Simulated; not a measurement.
# Sc3F: one candidate structure, part 2 of 2

Aim: relax Sc3F from this start, anti-BiF3 (D0_3) type (Fm-3m, No. 225), and see where it ends.

DFT PBE, scalar-relativistic, plane waves, PAW.

## (4) Full relaxation

The input, input.yaml:

```yaml
crystal:
  lattice:
    - [0.0, 3.5252934465, 3.5252934465]
    - [3.5252934465, 0.0, 3.5252934465]
    - [3.5252934465, 3.5252934465, 0.0]
  atoms:
    - { symbol: Sc, position: [0.5, 0.5, 0.5] }
    - { symbol: Sc, position: [0.25, 0.25, 0.25] }
    - { symbol: Sc, position: [0.75, 0.75, 0.75] }
    - { symbol: F, position: [0.0, 0.0, 0.0] }
basis:
  ecutwfc: 420
kpoints:
  mp_grid: { grid: [12, 12, 12] }
hamiltonian:
  xc: pbe
scf:
  occupations: { method: gaussian, width: 0.1 }
output:
  forces: true
  stress: true
  eigenvalues: true
relax:
  adjacent_minimum: "off"
  f_tol: 0.01
  max_steps: 80
  cell: { stress_tol: 0.05 }
```

Run with:

```bash
> dft run input.yaml --threads 1 --pin off --max-ram 2560MiB --backend cpu --events-out ev --progress --plain --runs-dir out
```

The program printed:

```text
Warning: RAYON_NUM_THREADS=1 ignored (pool sized by the plan → 1); use --threads N
Engine: dft, aarch64-unknown-linux-gnu
Pseudopotentials: kind: paw
Pseudopotential: Sc, paw, valence charge 11, recommended cutoff 420 eV (normal), Sc.paw
Pseudopotential: F, paw, valence charge 7, recommended cutoff 420 eV (normal), F.paw
Functional definition: PBE
  parameter kappa = 0.804
  parameter beta = 0.06672455060314922
  exchange = pbe_x(kappa = kappa, mu = beta*pi^2/3)
  correlation = pbe_c(beta = beta)
Crystal: 4 atoms, lattice volume = 87.623 Å³
Basis set: ecut = 420 eV, 1687 PW (Γ), exchange–correlation on 72×72×72 points (8 copies of the dense FFT grid, shifted against one another)
Bands: 24, of which v1, the nominal top of the filled ones, is band 20 counted from 1 (19 counted from 0)
Symmetry: 48 space group operations
Space group: Fm-3m (ITA 225), of the structure as read, at distance tolerance 4.4e-5 Å
k-points: 72 of 1728
Non-local potential: Sc, projectors of the file, l = 0: 3, l = 1: 2, l = 2: 3, l = 3: 1
Non-local potential: F, projectors of the file, l = 0: 2, l = 1: 2, l = 2: 1
PAW form: soft (Blöchl's): semilocal exchange-correlation on the pseudo side does not see the compensation charge
PAW one-centre angular grid: Sc, 590 points (default); XC on 64 Gauss nodes
PAW one-centre angular grid: F, 110 points (default); XC on 64 Gauss nodes
Initial density: superposition of atomic densities (neutral atoms: chi_scale 0, normalization atom), corrected by the library's trained network
Initial wavefunctions: pseudopotential atomic-orbital guess
Functional: x = pbe(κ = 0.804, μ = 0.2195149727645171), c = pbe(β = 0.06672455060314922)
SCF iter   1: F=—  HF=-7213.048814 eV  |F-HF|=—  |Δ(HF+E_count)|=         —  Δρ=7.74e-3  dr2=6.03e-2  ethr=1.77e-3  ⟨swp⟩=4.2  Hψ=6965  notcnv=0
preconditioner: auto → Kerker (q_TF=auto, 2.394 Å⁻¹)  [metal: Δε(μ)=0.003 eV  Ē_g=3.003 eV  σ=0.100 eV  W_gap=0.01  n_scr=14 (ndim 8)  ℏωp=14.8 eV  f_vac=0.000  D(μ)=10.92/eV (n_scr^D=168)]
SCF iter   2: F=—  HF=-7213.045766 eV  |F-HF|=—  |Δ(HF+E_count)|=   3.05e-3  Δρ=4.81e-3  dr2=2.04e-2  ethr=1.51e-4  ⟨swp⟩=2.0  Hψ=2742  notcnv=0
SCF iter   3: F=—  HF=-7213.045729 eV  |F-HF|=—  |Δ(HF+E_count)|=   3.71e-5  Δρ=2.62e-3  dr2=7.19e-3  ethr=5.11e-5  ⟨swp⟩=2.0  Hψ=2084  notcnv=0
SCF iter   4: F=—  HF=-7213.045374 eV  |F-HF|=—  |Δ(HF+E_count)|=   3.55e-4  Δρ=7.56e-4  dr2=5.19e-4  ethr=1.80e-5  ⟨swp⟩=2.0  Hψ=2125  notcnv=0
SCF iter   5: F=—  HF=-7213.045446 eV  |F-HF|=—  |Δ(HF+E_count)|=   7.26e-5  Δρ=9.21e-4  dr2=6.74e-4  ethr=1.30e-6  ⟨swp⟩=2.0  Hψ=2244  notcnv=0
SCF iter   6: F=—  HF=-7213.045336 eV  |F-HF|=—  |Δ(HF+E_count)|=   1.10e-4  Δρ=1.66e-4  dr2=1.68e-5  ethr=1.30e-6  ⟨swp⟩=2.0  Hψ=2261  notcnv=0
SCF iter   7: F=—  HF=-7213.045342 eV  |F-HF|=—  |Δ(HF+E_count)|=   5.73e-6  Δρ=3.25e-5  dr2=8.33e-7  ethr=4.19e-8  ⟨swp⟩=2.0  Hψ=2320  notcnv=0
SCF iter   8: F=-7213.045343 eV  HF=-7213.045343 eV  |F-HF|=6.35e-9  |Δ(HF+E_count)|=   4.60e-7  Δρ=7.30e-6  dr2=3.95e-8  ethr=2.50e-10  ⟨swp⟩=2.7  Hψ=5934  notcnv=0
SCF 1 converged in 8 iterations: F = -7213.045343 eV  dr2 = 3.95e-8
relax step   1: F+E_penalty+E_count = -7213.04534255 eV  Δ(F+E_penalty+E_count) = +0.000e0 eV  max|allowed force component| = 4.337e-18 eV/Å  Δτ_max = 0.0000 Å  P = +0.453 GPa  Ω = 87.623 Å³  (8 SCF iters, dr2 threshold 1.00e-7 eV, accepted)
Crystal: 4 atoms, lattice volume = 88.867 Å³
Basis set: ecut = 420 eV, 1807 PW (Γ), exchange–correlation on 72×72×72 points (8 copies of the dense FFT grid, shifted against one another)
Initial density: handed on by an earlier stage of this run
Initial wavefunctions: those handed on with the density
iter 1 solved again at ethr=6.30e-5 eV; its pass at ethr=3.10e-3 eV (dr2=2.52e-2 eV) is discarded
SCF iter   1: F=—  HF=-7213.050092 eV  |F-HF|=—  |Δ(HF+E_count)|=         —  Δρ=4.46e-3  dr2=2.55e-2  ethr=6.30e-5  ⟨swp⟩=1.0  Hψ=9495  notcnv=0
preconditioner: auto → Kerker (q_TF=auto, 2.388 Å⁻¹)  [metal: Δε(μ)=0.002 eV  Ē_g=2.965 eV  σ=0.100 eV  W_gap=0.01  n_scr=14 (ndim 8)  ℏωp=14.7 eV  f_vac=0.000  D(μ)=10.90/eV (n_scr^D=168)]
SCF iter   2: F=—  HF=-7213.046258 eV  |F-HF|=—  |Δ(HF+E_count)|=   3.83e-3  Δρ=2.84e-3  dr2=3.31e-3  ethr=6.30e-5  ⟨swp⟩=2.0  Hψ=2291  notcnv=0
SCF iter   3: F=—  HF=-7213.045586 eV  |F-HF|=—  |Δ(HF+E_count)|=   6.73e-4  Δρ=7.41e-4  dr2=1.10e-3  ethr=8.27e-6  ⟨swp⟩=2.0  Hψ=2131  notcnv=0
SCF iter   4: F=—  HF=-7213.045228 eV  |F-HF|=—  |Δ(HF+E_count)|=   3.58e-4  Δρ=3.69e-4  dr2=1.98e-4  ethr=2.75e-6  ⟨swp⟩=2.0  Hψ=2161  notcnv=0
SCF iter   5: F=—  HF=-7213.045195 eV  |F-HF|=—  |Δ(HF+E_count)|=   3.28e-5  Δρ=1.66e-4  dr2=3.25e-5  ethr=4.95e-7  ⟨swp⟩=2.0  Hψ=2263  notcnv=0
SCF iter   6: F=—  HF=-7213.045193 eV  |F-HF|=—  |Δ(HF+E_count)|=   1.72e-6  Δρ=5.47e-5  dr2=2.04e-6  ethr=8.11e-8  ⟨swp⟩=2.0  Hψ=1973  notcnv=0
SCF iter   7: F=-7213.045194 eV  HF=-7213.045194 eV  |F-HF|=3.97e-8  |Δ(HF+E_count)|=   8.37e-7  Δρ=9.12e-6  dr2=5.98e-8  ethr=1.00e-9  ⟨swp⟩=5.4  Hψ=6995  notcnv=0
SCF 2 converged in 7 iterations: F = -7213.045194 eV  dr2 = 5.98e-8
relax step   2: F+E_penalty+E_count = -7213.04519417 eV  Δ(F+E_penalty+E_count) = +1.484e-4 eV  max|allowed force component| = 1.417e-17 eV/Å  Δτ_max = 0.0000 Å  P = -0.156 GPa  Ω = 88.867 Å³  energy of the carried Pulay correction = -1.279e-3 eV  (7 SCF iters, dr2 threshold 4.00e-7 eV, accepted)
Crystal: 4 atoms, lattice volume = 88.545 Å³
Basis set: ecut = 420 eV, 1759 PW (Γ), exchange–correlation on 72×72×72 points (8 copies of the dense FFT grid, shifted against one another)
iter 1 solved again at ethr=4.35e-6 eV; its pass at ethr=3.10e-3 eV (dr2=1.74e-3 eV) is discarded
SCF iter   1: F=—  HF=-7213.046003 eV  |F-HF|=—  |Δ(HF+E_count)|=         —  Δρ=1.18e-3  dr2=1.76e-3  ethr=4.35e-6  ⟨swp⟩=1.0  Hψ=8105  notcnv=0
preconditioner: auto → Kerker (q_TF=auto, 2.390 Å⁻¹)  [metal: Δε(μ)=0.005 eV  Ē_g=2.892 eV  σ=0.100 eV  W_gap=0.03  n_scr=14 (ndim 8)  ℏωp=14.8 eV  f_vac=0.000  D(μ)=11.15/eV (n_scr^D=168)]
SCF iter   2: F=—  HF=-7213.045755 eV  |F-HF|=—  |Δ(HF+E_count)|=   2.49e-4  Δρ=7.79e-4  dr2=2.48e-4  ethr=4.35e-6  ⟨swp⟩=2.0  Hψ=2288  notcnv=0
SCF iter   3: F=—  HF=-7213.045704 eV  |F-HF|=—  |Δ(HF+E_count)|=   5.06e-5  Δρ=1.93e-4  dr2=6.88e-5  ethr=6.20e-7  ⟨swp⟩=2.0  Hψ=2149  notcnv=0
SCF iter   4: F=—  HF=-7213.045683 eV  |F-HF|=—  |Δ(HF+E_count)|=   2.09e-5  Δρ=7.79e-5  dr2=1.03e-5  ethr=1.72e-7  ⟨swp⟩=2.0  Hψ=2165  notcnv=0
SCF iter   5: F=—  HF=-7213.045683 eV  |F-HF|=—  |Δ(HF+E_count)|=   5.74e-7  Δρ=4.44e-5  dr2=2.48e-6  ethr=2.58e-8  ⟨swp⟩=2.0  Hψ=2232  notcnv=0
SCF iter   6: F=—  HF=-7213.045683 eV  |F-HF|=—  |Δ(HF+E_count)|=   2.12e-7  Δρ=1.33e-5  dr2=1.06e-7  ethr=6.20e-9  ⟨swp⟩=2.0  Hψ=2105  notcnv=0
SCF iter   7: F=-7213.045683 eV  HF=-7213.045683 eV  |F-HF|=2.87e-9  |Δ(HF+E_count)|=   5.55e-8  Δρ=2.28e-6  dr2=3.48e-9  ethr=1.52e-10  ⟨swp⟩=4.0  Hψ=5242  notcnv=0
the search or the solves at the SCF's close seem to have found levels that the self-consistency loop had missed (the run counts 1). By its estimate they hold under 1e-12 electrons; where the run keeps them, the occupations were computed again with them
SCF 3 converged in 7 iterations: F = -7213.045683 eV  dr2 = 3.48e-9
relax step   3: F+E_penalty+E_count = -7213.04568259 eV  Δ(F+E_penalty+E_count) = -4.884e-4 eV  max|allowed force component| = 3.354e-17 eV/Å  Δτ_max = 0.0000 Å  P = -0.002 GPa  Ω = 88.545 Å³  energy of the carried Pulay correction = -9.496e-4 eV  (7 SCF iters, dr2 threshold 6.08e-8 eV, accepted)
Initial wavefunctions: pseudopotential atomic-orbital guess (no wavefunctions were taken with the density)
iter 1 solved again at ethr=8.85e-8 eV; its pass at ethr=3.10e-3 eV (dr2=3.54e-5 eV) is discarded
SCF iter   1: F=—  HF=-7213.046677 eV  |F-HF|=—  |Δ(HF+E_count)|=         —  Δρ=6.02e-5  dr2=4.88e-7  ethr=8.85e-8  ⟨swp⟩=3.2  Hψ=11341  notcnv=0
preconditioner: auto → Kerker (q_TF=auto, 2.390 Å⁻¹)  [metal: Δε(μ)=0.004 eV  Ē_g=2.910 eV  σ=0.100 eV  W_gap=0.02  n_scr=14 (ndim 8)  ℏωp=14.8 eV  f_vac=0.000  D(μ)=11.09/eV (n_scr^D=168)]
SCF iter   2: F=—  HF=-7213.046680 eV  |F-HF|=—  |Δ(HF+E_count)|=   2.65e-6  Δρ=2.85e-5  dr2=3.09e-7  ethr=1.22e-9  ⟨swp⟩=2.0  Hψ=2270  notcnv=0
SCF iter   3: F=—  HF=-7213.046680 eV  |F-HF|=—  |Δ(HF+E_count)|=   2.27e-7  Δρ=1.60e-5  dr2=3.02e-8  ethr=7.71e-10  ⟨swp⟩=2.0  Hψ=2063  notcnv=0
SCF iter   4: F=—  HF=-7213.046680 eV  |F-HF|=—  |Δ(HF+E_count)|=   9.11e-8  Δρ=7.44e-7  dr2=4.63e-10  ethr=7.56e-11  ⟨swp⟩=2.0  Hψ=2222  notcnv=0
SCF iter   5: F=—  HF=-7213.046680 eV  |F-HF|=—  |Δ(HF+E_count)|=  2.33e-10  Δρ=5.11e-7  dr2=4.22e-10  ethr=1.16e-12  ⟨swp⟩=2.6  Hψ=2766  notcnv=0
SCF iter   6: F=-7213.046680 eV  HF=-7213.046680 eV  |F-HF|=7.28e-12  |Δ(HF+E_count)|=  1.55e-11  Δρ=1.52e-7  dr2=2.39e-11  ethr=1.00e-12  ⟨swp⟩=2.9  Hψ=5563  notcnv=0
SCF 4 converged in 6 iterations: F = -7213.046680 eV  dr2 = 2.39e-11
relax step   4: F+E_penalty+E_count = -7213.04668011 eV  Δ(F+E_penalty+E_count) = -9.975e-4 eV  max|allowed force component| = 3.701e-17 eV/Å  Δτ_max = 0.0000 Å  P = +0.019 GPa  Ω = 88.545 Å³  stress off target by 1.86e-2 GPa  SCF on the basis re-selected at this cell (its energy is not comparable with the rows above)  (6 SCF iters)
basis re-selected at this cell: Δ(F+E_penalty+E_count) = -9.975e-4 eV, ΔP = +0.020 GPa vs the last step (what re-selecting the basis moved, of the pressure what is left beyond the Pulay correction that the steps carried, after the strain that the cell walked since its last selection, with what the two solves' SCF thresholds leave and, on support functions, any second-order correction that the steps lacked; it is no measure of the basis error at this ecutwfc). This SCF's stress stands 1.86e-2 GPa from its target on what of the cell is left free (relax.cell.stress_tol is 5.00e-2 GPa) and its largest allowed force component is 3.70e-17 eV/Å (relax.f_tol is 1.00e-2 eV/Å): within both
SCF converged after 6 iterations
Free energy (F): -7213.046680 eV
Harris-Foulkes:  -7213.046680 eV  (|F-HF|=7.28e-12)
Internal energy: -7212.991223 eV  (E = F + TS)
E sigma→0 (E₀):  -7213.018952 eV
Entropy (-TS):   -0.055457 eV (-13.864 meV/atom)
Fermi energy:    8.170272 eV
--- Per-component energies (eV) ---
  E_band       = -561.176426
  E_kinetic    = 983.983950
  E_local      = -3147.510476  (includes V_loc(G=0)·N_el)
  E_nonlocal   = 327.485249
  E_hartree    = 1087.897960
  E_xc         = -389.964015
  E_vxc        = -485.935775  (∫ρ·V_xc dr)
  E_paw        = -3067.208520  (= ΣΔE_a)
  E_vpaw       = -414.997445  (= ΣTr[D̂ρ^β])
  E_aug_tail   = 0.002039  (compensation charges beyond the density's cutoff)
  E_ewald      = -3007.677410
  E_smearing   = -0.055457  (= −TS)
  E_closure    = -0.000000  (closes the sum)
  Σ components = -7213.046680   (vs F -7213.046680, Δ=0.00e0)
--- Forces (eV/Å), atoms counted from 1 ---
  atom   1  Sc     0.00000000    -0.00000000     0.00000000
  atom   2  Sc    -0.00000000    -0.00000000    -0.00000000
  atom   3  Sc    -0.00000000     0.00000000     0.00000000
  atom   4  F     -0.00000000    -0.00000000    -0.00000000
  max |Σ_I F_I| component: 6.94e-18 eV/Å
--- Stress (GPa, compression-positive) ---
        0.018563       0.000000       0.000000
       -0.000000       0.018563      -0.000000
        0.000000      -0.000000       0.018563
  P = ⅓ Tr σ = 0.0186 GPa (0.186 kbar)
--- Band table (eV; the first three rows and the last of 72) ---
  k-point 0: bands = ["-41.7196", "-41.6912", "-41.2342", "-20.3642", "-20.3642", "-20.3642", "-20.3332", "-20.3332", "-20.3332", "-19.8807", "-19.8807", "-19.8807", "-14.3625", "3.7655", "3.7655", "3.7655", "4.0480", "7.4206", "7.4206", "8.5368", "8.5368", "8.5368", "8.7623", "8.7623"]
  k-point 1: bands = ["-41.7189", "-41.6916", "-41.2346", "-20.3724", "-20.3661", "-20.3661", "-20.3323", "-20.3323", "-20.3239", "-19.8823", "-19.8797", "-19.8797", "-14.3619", "3.6190", "3.7635", "3.7635", "4.2767", "7.4632", "7.4632", "8.4669", "8.5147", "8.5147", "8.7554", "8.7827"]
  k-point 2: bands = ["-41.7168", "-41.6926", "-41.2356", "-20.3831", "-20.3706", "-20.3706", "-20.3305", "-20.3305", "-20.3112", "-19.8858", "-19.8771", "-19.8771", "-14.3603", "3.4586", "3.7585", "3.7585", "4.6751", "7.5846", "7.5846", "8.3323", "8.4725", "8.4725", "8.6655", "8.8228"]
  k-point 71: bands = ["-41.7017", "-41.7017", "-41.2419", "-20.4517", "-20.3787", "-20.3698", "-20.3698", "-20.2770", "-20.2759", "-19.8841", "-19.8841", "-19.8533", "-14.3526", "3.5585", "3.5585", "3.7170", "6.7775", "7.3251", "7.3251", "8.0133", "8.6554", "8.6643", "8.6643", "9.3926"]
--- Relaxed structure (3 steps of the walk, 3 accepted, 1 SCFs on fresh bases) ---
  F+E_penalty+E_count = -7213.04668011 eV   max|allowed force component| = 3.701e-17 eV/Å   (the final SCF, on the basis selected at the relaxed cell)
  cell:  # Å, volume = 88.5446 Å³
    - [2.0063027379526383e-34, 3.537616259062772, 3.537616259062772]
    - [3.537616259062772, 5.413832784951564e-35, 3.537616259062772]
    - [3.537616259062772, 3.537616259062772, -1.5923037602798719e-34]
  atoms:
    - { symbol: Sc, position: [0.5, 0.5, 0.5] }
    - { symbol: Sc, position: [0.25, 0.25, 0.25] }
    - { symbol: Sc, position: [0.7499999999999999, 0.7499999999999999, 0.7499999999999999] }
    - { symbol: F, position: [-1.9209622438041437e-35, 5.978775530470828e-35, -2.6194200802622745e-35] }
```

It took 44 s on 1 thread of Arm Neoverse V1, shared host; peak memory 0.43 GiB.

The steps of the relaxation:

| step | energy from step 1 (eV/cell) | largest force component (eV/Å) | pressure (GPa) | volume (Å³) |
| --- | --- | --- | --- | --- |
| 1 | 0.0000 | 0.0000 | 0.45 | 87.62 |
| 2 | 0.0001 | 0.0000 | -0.16 | 88.87 |
| 3 | -0.0003 | 0.0000 | 0.00 | 88.54 |
| 4 | -0.0013 | 0.0000 | 0.02 | 88.54 |

Step 1 is the start. Step 4 repeats the geometry before it on a plane-wave basis chosen anew for that cell, so its energy need not be comparable with the rows above.

Lengths and angles in the start's conventional setting:

|  | before | after | change |
| --- | --- | --- | --- |
| a (Å) | 7.051 | 7.075 | +0.3 % |
| b (Å) | 7.051 | 7.075 | +0.3 % |
| c (Å) | 7.051 | 7.075 | +0.3 % |
| volume (Å³/atom) | 21.91 | 22.14 | +1.1 % |
| shortest distance (Å) | 3.053 | 3.064 | +0.3 % |
| space group (0.01 Å) | Fm-3m | Fm-3m | same |

The run keeps the 48 symmetry operations of the start, so it could not have lowered the symmetry.

## (5) A further run, with the input changed

The input, input.yaml:

```yaml
crystal:
  lattice:
    - [0.0, 3.5376162591, 3.5376162591]
    - [3.5376162591, 0.0, 3.5376162591]
    - [3.5376162591, 3.5376162591, 0.0]
  atoms:
    - { symbol: Sc, position: [0.5, 0.5, 0.5] }
    - { symbol: Sc, position: [0.25, 0.25, 0.25] }
    - { symbol: Sc, position: [0.75, 0.75, 0.75] }
    - { symbol: F, position: [0.0, 0.0, 0.0] }
basis:
  ecutwfc: 420
kpoints:
  mp_grid: { grid: [12, 12, 12] }
hamiltonian:
  xc: pbe
  pseudopotentials: { kind: nc }
scf:
  occupations: { method: gaussian, width: 0.1 }
  max_iter: 50
output:
  forces: true
  eigenvalues: true
  stress: true
magnetization:
  spin_polarized: true
  spin_orbit: true
```

Run with:

```bash
> dft run input.yaml --threads 1 --pin off --max-ram 2560MiB --backend cpu --events-out ev --progress --plain --runs-dir out
```

The program printed:

```text
Error: 2 input errors — fix all and re-run
  1. inconsistent input (magnetization.spin_orbit, magnetization.noncollinear): true requires noncollinear: true — spin–orbit coupling acts on 2-spinor wavefunctions; set both flags
  2. inconsistent input (magnetization.spin_orbit, hamiltonian.pseudopotentials.kind): true requires a fully-relativistic hamiltonian.pseudopotentials.kind (nc_fr or paw_fr), or kind: all_electron without datasets and paw, which then solves Dirac's equation on LAPW. paw_fr resolves this project's PAW files (source: dft) by j as it reads them
```

Run time: 0.03 s. Hardware: 1 thread of Arm Neoverse V1, shared host; peak memory 0.031 GiB.

## (6) Reading the log

The program refused the input before any cycle. The line that matters: «2 input errors — fix all and re-run 1. inconsistent input (magnetization.spin_orbit, magnetization.noncollinear): true requires noncollinear: true — spin–orbit coupling acts on 2-spinor wavefunctions; set both flags»

Look at the input: magnetization.spin_orbit is true. Spin-orbit coupling needs two-component spinors and fully relativistic potentials, and the input doesn't provide both.

The cure: delete magnetization.spin_orbit (the default then holds).

## (7) Results

This closing draws on all 2 parts. Changes of volume or cell count from the first structure of part 1.

Formation energies count from the elements, computed with the same settings in runs not shown here.

| quantity | value |
| --- | --- |
| cell (conventional) | a = 7.075 Å, b = 7.075 Å, c = 7.075 Å, α = 90.00°, β = 90.00°, γ = 90.00° |
| space group | Fm-3m (No. 225) |
| volume | 22.14 Å³/atom |
| gap on the mesh | none (metal) |
| formation energy from the elements | +0.001 eV/atom |

**Reading.** The space group stayed Fm-3m, and from the first guess the volume went from 19.57 to 22.14 Å³/atom. Its formation energy is near zero.
